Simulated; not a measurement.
## Molecular dynamics of AlN

Input:

```yaml
accuracy: low
crystal:
  lattice:
    - [6.222, 0.0, 0.0]
    - [-3.111, 5.38841, 0.0]
    - [0.0, 0.0, 16.40553]
  atoms:
    - { symbol: Al, position: [0.16666667, 0.33333334, 0.0609551] }
    - { symbol: Al, position: [0.33333333, 0.16666667, 0.21761623] }
    - { symbol: "N", position: [0.16666667, 0.33333334, 0.17542574] }
    - { symbol: "N", position: [0.33333333, 0.16666667, 0.33326744] }
    - { symbol: Al, position: [0.16666667, 0.83333334, 0.0609551] }
    - { symbol: Al, position: [0.33333334, 0.66666667, 0.21761623] }
    - { symbol: "N", position: [0.16666667, 0.83333334, 0.17542574] }
    - { symbol: "N", position: [0.33333334, 0.66666667, 0.33326744] }
    - { symbol: Al, position: [0.66666666, 0.33333334, 0.0609551] }
    - { symbol: Al, position: [0.83333333, 0.16666667, 0.21761623] }
    - { symbol: "N", position: [0.66666666, 0.33333334, 0.17542574] }
    - { symbol: "N", position: [0.83333333, 0.16666667, 0.33326744] }
    - { symbol: Al, position: [0.66666667, 0.83333334, 0.0609551] }
    - { symbol: Al, position: [0.83333333, 0.66666667, 0.21761623] }
    - { symbol: "N", position: [0.66666667, 0.83333334, 0.17542574] }
    - { symbol: "N", position: [0.83333333, 0.66666667, 0.33326744] }
basis:
  ecutwfc: 420.0
kpoints:
  mp_grid: { grid: [2, 2, 1] }
hamiltonian:
  xc: pbe
scf:
  occupations: { method: fermi_dirac, width: 0.02 }
  lower_state_search: "off"
md:
  timestep: 1
  n_steps: 200
  ensemble: nvt_nose_hoover
  temperature: 500.0
  initial_velocities: maxwell_boltzmann
  seed: 698130
  nose_hoover: { tau: 50.0, chain_length: 3 }
  constraints: [{ sites: [0, 4, 8, 12] }]
```

Launched with:

```bash
$ dft run input.yaml --threads 1 --pin off --max-ram 3072MiB --backend cpu --events-out ev --progress --plain --runs-dir out
```

It starts from a relaxed structure.

Output, in part (step lines):

```
md step     0: t =     0.00 fs  T =   500.0 K  F+E_penalty+E_count = -7361.64751904 eV  E_kin = 0.775560 eV  conserved = -7360.87195905 eV  (15 SCF iters)
md step     1: t =     1.00 fs  T =   495.2 K  F+E_penalty+E_count = -7361.64006638 eV  E_kin = 0.768135 eV  conserved = -7360.87193226 eV  (10 SCF iters)
md step     2: t =     2.00 fs  T =   481.5 K  F+E_penalty+E_count = -7361.61869769 eV  E_kin = 0.746843 eV  conserved = -7360.87186350 eV  (10 SCF iters)
md step     3: t =     3.00 fs  T =   459.6 K  F+E_penalty+E_count = -7361.58453317 eV  E_kin = 0.712819 eV  conserved = -7360.87175305 eV  (10 SCF iters)
md step     4: t =     4.00 fs  T =   430.6 K  F+E_penalty+E_count = -7361.53936598 eV  E_kin = 0.667875 eV  conserved = -7360.87160365 eV  (10 SCF iters)
md step     5: t =     5.00 fs  T =   396.1 K  F+E_penalty+E_count = -7361.48559889 eV  E_kin = 0.614430 eV  conserved = -7360.87142207 eV  (5 SCF iters)
md step     6: t =     6.00 fs  T =   358.1 K  F+E_penalty+E_count = -7361.42613515 eV  E_kin = 0.555395 eV  conserved = -7360.87121834 eV  (5 SCF iters)
md step     7: t =     7.00 fs  T =   318.5 K  F+E_penalty+E_count = -7361.36423010 eV  E_kin = 0.494027 eV  conserved = -7360.87100356 eV  (4 SCF iters)
[... lines left out ...]
md step   200: t =   200.00 fs  T =   401.9 K  F+E_penalty+E_count = -7372.30014628 eV  E_kin = 0.623358 eV  conserved = -7360.92539243 eV  (14 SCF iters)
```

The steps, from the saved trajectory:

```tsv
time (fs)	T (K)	potential energy less start (eV)	conserved less start (meV/atom)
0.0	500	0.000	0.00
6.0	358	0.221	0.05
12.0	171	0.515	0.11
18.0	251	0.399	0.08
24.0	474	0.076	0.03
30.0	579	-0.048	0.04
36.0	580	-0.009	0.10
42.0	845	-0.378	0.16
48.0	1691	-1.661	0.17
54.0	3041	-3.970	0.27
60.0	4954	-8.244	-1.32
66.0	3977	-8.765	-3.07
72.0	3878	-10.173	-1.83
78.0	1807	-7.885	-6.88
84.0	1900	-8.811	-2.12
90.0	1454	-8.716	-2.16
96.0	1740	-9.757	-2.94
102.0	579	-8.380	-1.72
108.0	1292	-9.827	-3.29
114.0	627	-9.089	-2.66
120.0	676	-9.326	-2.77
126.0	1081	-10.187	-2.88
132.0	565	-9.642	-2.04
138.0	839	-10.303	-3.17
144.0	373	-9.737	-3.07
150.0	451	-9.934	-3.14
156.0	662	-10.396	-3.73
162.0	608	-10.402	-3.67
168.0	543	-10.424	-3.34
174.0	378	-10.237	-3.18
180.0	705	-10.845	-3.58
186.0	403	-10.460	-2.99
192.0	615	-10.897	-3.52
198.0	339	-10.536	-3.29
```

All steps were run. The conserved energy wandered by up to 7.4 meV per atom (net -3.3 meV per atom), which is poor conservation. The mean temperature of the second half is 31 % above the set value. A run of 0.2 ps of so small a system gives no equilibrium averages. Limits of this set-up: coarse k mesh, thin slab, slab without dipole correction, low accuracy level.

Mean squared displacements from the first frame to the last: Al 0.01 Å², N 1.01 Å².

Last frame:

```xyz
16
Lattice="6.2220 0.0000 0.0000 -3.1110 5.3884 0.0000 0.0000 0.0000 16.4055" Properties=species:S:1:pos:R:3
Al 0.000 1.796 1.000
Al 1.503 0.912 3.304
N -0.041 1.776 2.950
N 2.618 2.708 5.621
Al -1.556 4.490 1.000
Al -0.047 3.644 3.693
N -1.612 4.476 3.007
N -0.601 3.497 5.405
Al 3.111 1.796 1.000
Al 4.664 0.878 3.592
N 3.080 1.793 2.951
N 4.535 1.078 5.521
Al 1.556 4.490 1.000
Al 2.999 3.554 3.592
N 1.532 4.495 3.024
N 3.535 1.874 5.550
```

Time of the run: 17 min on 1 thread of Arm Neoverse V2 (shared host), peak memory 0.74 GiB.
